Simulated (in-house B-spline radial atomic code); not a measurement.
# Pa³²⁺: excited configurations in jj coupling

How much energy does it take to promote electrons of Pa³²⁺ to other shells? Each configuration is solved by itself and compared with the reference.

Program: in-house B-spline radial atomic code version 1. Level of theory: Dirac-Hartree-Fock, average of configuration, Fermi nucleus, basis-set limit. These are calculated values, not measurements, unless marked.

## (1) Starting point

```
element       : protactinium (Z = 91)
charge        : +32
electrons     : 59
configuration : 1s2 2s2 2p6 3s2 3p6 3d10 4s2 4p6 4d10 4f-6 4f+7
Hamiltonian   : Dirac-Coulomb
nucleus       : Fermi, rms radius 5.700 fm
```

In configurations, a minus sign after the shell means j = l − 1/2 and a plus sign j = l + 1/2; the count of electrons follows.

Input settings:

```ini
Z = 91
electrons = 59.0
configuration = 1s2 2s2 2p6 3s2 3p6 3d10 4s2 4p6 4d10 4f-6 4f+7
hamiltonian = dirac
method = hf
spin_polarised = False
nucleus = fermi
rms_radius = 5.699522479557397
mass_number = 231
atomic_mass = 231.0358825
speed_of_light = 137.035999084
```

This reference run was done before. Its total energy is -26788.730314 hartree, and its levels are (the highest eight at most):

```csv
orbital,occupation,energy (eV),<r> (bohr)
3d5/2,6,-4447.19,0.1420
4s1/2,2,-2330.27,0.3222
4p1/2,2,-2169.05,0.3202
4p3/2,4,-1938.72,0.3523
4d3/2,4,-1680.67,0.3469
4d5/2,6,-1634.71,0.3567
4f5/2,6,-1298.88,0.3391
4f7/2,7,-1286.54,0.3437
```

## (2) 1s2 2s2 2p6 3s2 3p6 3d10 4s2 4p6 4d10 4f-4 4f+8 7g-1

The settings differ from step 1 so:

```diff
@@ -2,3 +2,3 @@
 electrons = 59.0
-configuration = 1s2 2s2 2p6 3s2 3p6 3d10 4s2 4p6 4d10 4f-6 4f+7
+configuration = 1s2 2s2 2p6 3s2 3p6 3d10 4s2 4p6 4d10 4f-4 4f+8 7g-1
 hamiltonian = dirac
```

Results of the run (chosen fields of its result record, rounded):

```text
status: converged
iterations: 9
energy [hartree]: {"total": -26752.3528161, "kinetic": 32590.1244192, "nuclear": -66607.3944501, "coulomb": 7680.92708369, "exact_exchange": -416.009868932}
breit [hartree]: {"gaunt": 39.90598, "retardation": -4.192841, "frequency_dependence": -0.9457275}
qed [hartree]: {"self_energy": 32.23776, "uehling": -7.911273, "wichmann_kroll": 0.4158416}
recoil [hartree]: 0.03670271
total_with_corrections [hartree]: -26692.8063751
orbitals [hartree, bohr; first row names the columns]:
  - ["name", "occ", "eps", "<r>"]
  - ["1s1/2", 2.0, -4206.5319, 0.013878]
  - ["2s1/2", 2.0, -820.09252, 0.057457]
  - ["2p1/2", 2.0, -790.99302, 0.046653]
  - ["2p3/2", 4.0, -657.48839, 0.056695]
  - ["3s1/2", 2.0, -236.77828, 0.14917]
  - ["3p1/2", 2.0, -223.57595, 0.14031]
  - ["3p3/2", 4.0, -192.52324, 0.15822]
  - ["3d3/2", 4.0, -171.67684, 0.13657]
  - ["3d5/2", 6.0, -165.5213, 0.14201]
  - ["4s1/2", 2.0, -87.276923, 0.32113]
  - ["4p1/2", 2.0, -81.234109, 0.31906]
  - ["4p3/2", 4.0, -72.847759, 0.35057]
  - ["4d3/2", 4.0, -63.103659, 0.34509]
  - ["4d5/2", 6.0, -61.727537, 0.35422]
  - ["4f5/2", 4.0, -49.301385, 0.33568]
  - ["4f7/2", 8.0, -48.955143, 0.33985]
  - ["7g7/2", 1.0, -11.571002, 1.8187]
sum_r [bohr^k]: {"-1": 732.0808, "1": 15.14147, "2": 8.254393}
energy_minus_base [hartree]: 36.3774975
energy_minus_base_with_corrections [hartree]: 36.3539021
```

It took 0.71 s on 1 thread, shared host.

energy_minus_base is the energy less that of the reference run.

## (3) 1s2 2s2 2p6 3s2 3p6 3d10 4s2 4p6 4d10 4f-6 4f+6 5d-1

The settings differ from step 2 so:

```diff
@@ -2,3 +2,3 @@
 electrons = 59.0
-configuration = 1s2 2s2 2p6 3s2 3p6 3d10 4s2 4p6 4d10 4f-4 4f+8 7g-1
+configuration = 1s2 2s2 2p6 3s2 3p6 3d10 4s2 4p6 4d10 4f-6 4f+6 5d-1
 hamiltonian = dirac
```

Results of the run:

```text
status: converged
iterations: 9
energy [hartree]: {"total": -26773.8163353, "kinetic": 32614.1268747, "nuclear": -66705.4089239, "coulomb": 7733.77090672, "exact_exchange": -416.305192777}
breit [hartree]: {"gaunt": 39.95553, "retardation": -4.196494, "frequency_dependence": -0.9450271}
qed [hartree]: {"self_energy": 32.23308, "uehling": -7.910925, "wichmann_kroll": 0.4158234}
recoil [hartree]: 0.03671458
total_with_corrections [hartree]: -26714.2276288
orbitals [hartree, bohr; first row names the columns]:
  - ["name", "occ", "eps", "<r>"]
  - ["1s1/2", 2.0, -4205.4471, 0.013878]
  - ["2s1/2", 2.0, -819.02981, 0.057459]
  - ["2p1/2", 2.0, -789.93582, 0.046656]
  - ["2p3/2", 4.0, -656.41748, 0.056698]
  - ["3s1/2", 2.0, -235.81539, 0.1492]
  - ["3p1/2", 2.0, -222.69512, 0.14039]
  - ["3p3/2", 4.0, -191.51323, 0.15823]
  - ["3d3/2", 4.0, -170.87888, 0.13674]
  - ["3d5/2", 6.0, -164.42923, 0.14196]
  - ["4s1/2", 2.0, -86.447991, 0.32137]
  - ["4p1/2", 2.0, -80.559015, 0.3192]
  - ["4p3/2", 4.0, -71.969773, 0.35103]
  - ["4d3/2", 4.0, -62.573091, 0.34514]
  - ["4d5/2", 6.0, -60.742751, 0.35506]
  - ["4f5/2", 6.0, -48.571585, 0.33634]
  - ["4f7/2", 6.0, -48.065023, 0.34088]
  - ["5d3/2", 1.0, -32.228682, 0.69681]
sum_r [bohr^k]: {"-1": 733.1579, "1": 14.02993, "2": 5.038713}
energy_minus_base [hartree]: 14.9139784
energy_minus_base_with_corrections [hartree]: 14.9326483
```

It took 0.57 s on 1 thread, shared host.

## (4) Configuration 1s2 2s2 2p6 3s2 3p6 3d10 4s2 4p6 4d10 4f-4 4f+8 6d-1

The settings differ from step 3 so:

```diff
@@ -2,3 +2,3 @@
 electrons = 59.0
-configuration = 1s2 2s2 2p6 3s2 3p6 3d10 4s2 4p6 4d10 4f-6 4f+6 5d-1
+configuration = 1s2 2s2 2p6 3s2 3p6 3d10 4s2 4p6 4d10 4f-4 4f+8 6d-1
 hamiltonian = dirac
```

Results of the run:

```text
status: converged
iterations: 9
energy [hartree]: {"total": -26761.3747567, "kinetic": 32599.6896989, "nuclear": -66646.6105789, "coulomb": 7701.6494237, "exact_exchange": -416.103300376}
breit [hartree]: {"gaunt": 39.9189, "retardation": -4.194718, "frequency_dependence": -0.9455825}
qed [hartree]: {"self_energy": 32.23708, "uehling": -7.911137, "wichmann_kroll": 0.4158346}
recoil [hartree]: 0.0367102
total_with_corrections [hartree]: -26701.8176662
orbitals [hartree, bohr; first row names the columns]:
  - ["name", "occ", "eps", "<r>"]
  - ["1s1/2", 2.0, -4206.0981, 0.013878]
  - ["2s1/2", 2.0, -819.67259, 0.057458]
  - ["2p1/2", 2.0, -790.57385, 0.046654]
  - ["2p3/2", 4.0, -657.06569, 0.056697]
  - ["3s1/2", 2.0, -236.40558, 0.14918]
  - ["3p1/2", 2.0, -223.20075, 0.14032]
  - ["3p3/2", 4.0, -192.15335, 0.15823]
  - ["3d3/2", 4.0, -171.30449, 0.13658]
  - ["3d5/2", 6.0, -165.14257, 0.14203]
  - ["4s1/2", 2.0, -86.952452, 0.3212]
  - ["4p1/2", 2.0, -80.911224, 0.31911]
  - ["4p3/2", 4.0, -72.527398, 0.35068]
  - ["4d3/2", 4.0, -62.787634, 0.34515]
  - ["4d5/2", 6.0, -61.406668, 0.35437]
  - ["4f5/2", 4.0, -48.97375, 0.33588]
  - ["4f7/2", 8.0, -48.632566, 0.34008]
  - ["6d3/2", 1.0, -20.594362, 1.1265]
sum_r [bohr^k]: {"-1": 732.5117, "1": 14.4541, "2": 5.911104}
energy_minus_base [hartree]: 27.355557
energy_minus_base_with_corrections [hartree]: 27.342611
```

It took 0.59 s on 1 thread, shared host.

## (5) 1s2 2s2 2p6 3s2 3p6 3d10 4s2 4p6 4d-3 4d+6 4f-5 4f+8 5d-1

The settings differ from step 4 so:

```diff
@@ -2,3 +2,3 @@
 electrons = 59.0
-configuration = 1s2 2s2 2p6 3s2 3p6 3d10 4s2 4p6 4d10 4f-4 4f+8 6d-1
+configuration = 1s2 2s2 2p6 3s2 3p6 3d10 4s2 4p6 4d-3 4d+6 4f-5 4f+8 5d-1
 hamiltonian = dirac
```

Results of the run:

```text
status: converged
iterations: 9
energy [hartree]: {"total": -26759.001983, "kinetic": 32594.4588909, "nuclear": -66667.6544751, "coulomb": 7729.1740098, "exact_exchange": -414.980408685}
breit [hartree]: {"gaunt": 39.87149, "retardation": -4.18839, "frequency_dependence": -0.945776}
qed [hartree]: {"self_energy": 32.23727, "uehling": -7.911391, "wichmann_kroll": 0.4158475}
recoil [hartree]: 0.03670751
total_with_corrections [hartree]: -26699.4862197
orbitals [hartree, bohr; first row names the columns]:
  - ["name", "occ", "eps", "<r>"]
  - ["1s1/2", 2.0, -4205.8705, 0.013878]
  - ["2s1/2", 2.0, -819.3413, 0.057451]
  - ["2p1/2", 2.0, -790.24554, 0.046647]
  - ["2p3/2", 4.0, -656.74855, 0.056688]
  - ["3s1/2", 2.0, -235.84964, 0.14916]
  - ["3p1/2", 2.0, -222.67642, 0.1403]
  - ["3p3/2", 4.0, -191.5885, 0.15821]
  - ["3d3/2", 4.0, -170.78185, 0.13676]
  - ["3d5/2", 6.0, -164.59614, 0.14198]
  - ["4s1/2", 2.0, -86.388779, 0.32139]
  - ["4p1/2", 2.0, -80.248676, 0.31929]
  - ["4p3/2", 4.0, -72.002404, 0.35102]
  - ["4d3/2", 3.0, -62.403322, 0.34504]
  - ["4d5/2", 6.0, -60.908134, 0.35481]
  - ["4f5/2", 5.0, -48.365875, 0.33665]
  - ["4f7/2", 8.0, -48.103659, 0.34094]
  - ["5d3/2", 1.0, -32.187189, 0.69801]
sum_r [bohr^k]: {"-1": 732.743, "1": 14.03167, "2": 5.041375}
energy_minus_base [hartree]: 29.7283306
energy_minus_base_with_corrections [hartree]: 29.6740574
```

Run time: 0.64 s. Hardware: 1 thread, shared host.

## (6) Configuration 1s2 2s2 2p6 3s2 3p6 3d10 4s2 4p6 4d10 4f-6 4f+6 7p-1

The settings differ from step 5 so:

```diff
@@ -2,3 +2,3 @@
 electrons = 59.0
-configuration = 1s2 2s2 2p6 3s2 3p6 3d10 4s2 4p6 4d-3 4d+6 4f-5 4f+8 5d-1
+configuration = 1s2 2s2 2p6 3s2 3p6 3d10 4s2 4p6 4d10 4f-6 4f+6 7p-1
 hamiltonian = dirac
```

Results of the run:

```text
status: converged
iterations: 9
energy [hartree]: {"total": -26757.8363489, "kinetic": 32599.4982442, "nuclear": -66630.8814729, "coulomb": 7689.47260239, "exact_exchange": -415.925722648}
breit [hartree]: {"gaunt": 39.94663, "retardation": -4.194785, "frequency_dependence": -0.9449697}
qed [hartree]: {"self_energy": 32.23594, "uehling": -7.911586, "wichmann_kroll": 0.4158628}
recoil [hartree]: 0.0366965
total_with_corrections [hartree]: -26698.2525576
orbitals [hartree, bohr; first row names the columns]:
  - ["name", "occ", "eps", "<r>"]
  - ["1s1/2", 2.0, -4206.2868, 0.013878]
  - ["2s1/2", 2.0, -819.8799, 0.057458]
  - ["2p1/2", 2.0, -790.78355, 0.046654]
  - ["2p3/2", 4.0, -657.2721, 0.056696]
  - ["3s1/2", 2.0, -236.60809, 0.14918]
  - ["3p1/2", 2.0, -223.49564, 0.14036]
  - ["3p3/2", 4.0, -192.30189, 0.15821]
  - ["3d3/2", 4.0, -171.6667, 0.13673]
  - ["3d5/2", 6.0, -165.23073, 0.14193]
  - ["4s1/2", 2.0, -87.164652, 0.3212]
  - ["4p1/2", 2.0, -81.2716, 0.31902]
  - ["4p3/2", 4.0, -72.675639, 0.35074]
  - ["4d3/2", 4.0, -63.254551, 0.34481]
  - ["4d5/2", 6.0, -61.448822, 0.35462]
  - ["4f5/2", 6.0, -49.274675, 0.33563]
  - ["4f7/2", 6.0, -48.776636, 0.34022]
  - ["7p1/2", 1.0, -16.240295, 1.5052]
sum_r [bohr^k]: {"-1": 732.3389, "1": 14.82391, "2": 7.007299}
energy_minus_base [hartree]: 30.8939647
energy_minus_base_with_corrections [hartree]: 30.9077195
```

Run time: 0.74 s. Hardware: 1 thread, shared host.

## (7) Run with 1s2 2s2 2p6 3s2 3p6 3d10 4s2 4p6 4d10 4f-5 4f+8

The settings differ from step 6 so:

```diff
@@ -2,3 +2,3 @@
 electrons = 59.0
-configuration = 1s2 2s2 2p6 3s2 3p6 3d10 4s2 4p6 4d10 4f-6 4f+6 7p-1
+configuration = 1s2 2s2 2p6 3s2 3p6 3d10 4s2 4p6 4d10 4f-5 4f+8
 hamiltonian = dirac
```

Results of the run:

```text
status: converged
iterations: 9
energy [hartree]: {"total": -26788.326974, "kinetic": 32625.0375179, "nuclear": -66780.6127382, "coulomb": 7787.29556251, "exact_exchange": -420.047316186}
breit [hartree]: {"gaunt": 39.92436, "retardation": -4.194251, "frequency_dependence": -0.9450514}
qed [hartree]: {"self_energy": 32.23273, "uehling": -7.910586, "wichmann_kroll": 0.4158053}
recoil [hartree]: 0.03668649
total_with_corrections [hartree]: -26728.7672775
orbitals [hartree, bohr; first row names the columns]:
  - ["name", "occ", "eps", "<r>"]
  - ["1s1/2", 2.0, -4204.6112, 0.013878]
  - ["2s1/2", 2.0, -818.12033, 0.057455]
  - ["2p1/2", 2.0, -789.0335, 0.046651]
  - ["2p3/2", 4.0, -655.51547, 0.056693]
  - ["3s1/2", 2.0, -234.79527, 0.14921]
  - ["3p1/2", 2.0, -221.61828, 0.14036]
  - ["3p3/2", 4.0, -190.54179, 0.15828]
  - ["3d3/2", 4.0, -169.75062, 0.13668]
  - ["3d5/2", 6.0, -163.51547, 0.14206]
  - ["4s1/2", 2.0, -85.647123, 0.32219]
  - ["4p1/2", 2.0, -79.649781, 0.32023]
  - ["4p3/2", 4.0, -71.287845, 0.3522]
  - ["4d3/2", 4.0, -61.641901, 0.34704]
  - ["4d5/2", 6.0, -60.168379, 0.35654]
  - ["4f5/2", 5.0, -47.697838, 0.33913]
  - ["4f7/2", 8.0, -47.323112, 0.34355]
sum_r [bohr^k]: {"-1": 733.9843, "1": 13.73915, "2": 4.680989}
energy_minus_base [hartree]: 0.403339667
energy_minus_base_with_corrections [hartree]: 0.392999643
```

Wall time 0.52 s (1 thread, shared host).

## (8) Energies above the reference

| net move | configuration | energy above the reference (eV) | with Breit, QED, recoil (eV) | largest <r> (bohr) |
| --- | --- | --- | --- | --- |
| 4f5/2 → 4f7/2 | 1s2 2s2 2p6 3s2 3p6 3d10 4s2 4p6 4d10 4f-5 4f+8 | 10.975 | 10.694 | 0.357 |
| 4f7/2 → 5d3/2 | 1s2 2s2 2p6 3s2 3p6 3d10 4s2 4p6 4d10 4f-6 4f+6 5d-1 | 405.83 | 406.34 | 0.697 |
| 2×4f5/2 → 4f7/2, 6d3/2 | 1s2 2s2 2p6 3s2 3p6 3d10 4s2 4p6 4d10 4f-4 4f+8 6d-1 | 744.38 | 744.03 | 1.13 |
| 4d3/2, 4f5/2 → 4f7/2, 5d3/2 | 1s2 2s2 2p6 3s2 3p6 3d10 4s2 4p6 4d-3 4d+6 4f-5 4f+8 5d-1 | 808.95 | 807.47 | 0.698 |
| 4f7/2 → 7p1/2 | 1s2 2s2 2p6 3s2 3p6 3d10 4s2 4p6 4d10 4f-6 4f+6 7p-1 | 840.67 | 841.04 | 1.51 |
| 2×4f5/2 → 4f7/2, 7g7/2 | 1s2 2s2 2p6 3s2 3p6 3d10 4s2 4p6 4d10 4f-4 4f+8 7g-1 | 989.88 | 989.24 | 1.82 |

**Reading.** The lowest of them is 4f5/2 → 4f7/2 at 10.975 eV and the highest 2×4f5/2 → 4f7/2, 7g7/2 at 989.88 eV. Two partly filled shells share a symmetry and can mix in the average, which may lower the energy, for: 4d3/2, 4f5/2 → 4f7/2, 5d3/2. These are averages over configurations, without correlation, not spectroscopic levels.
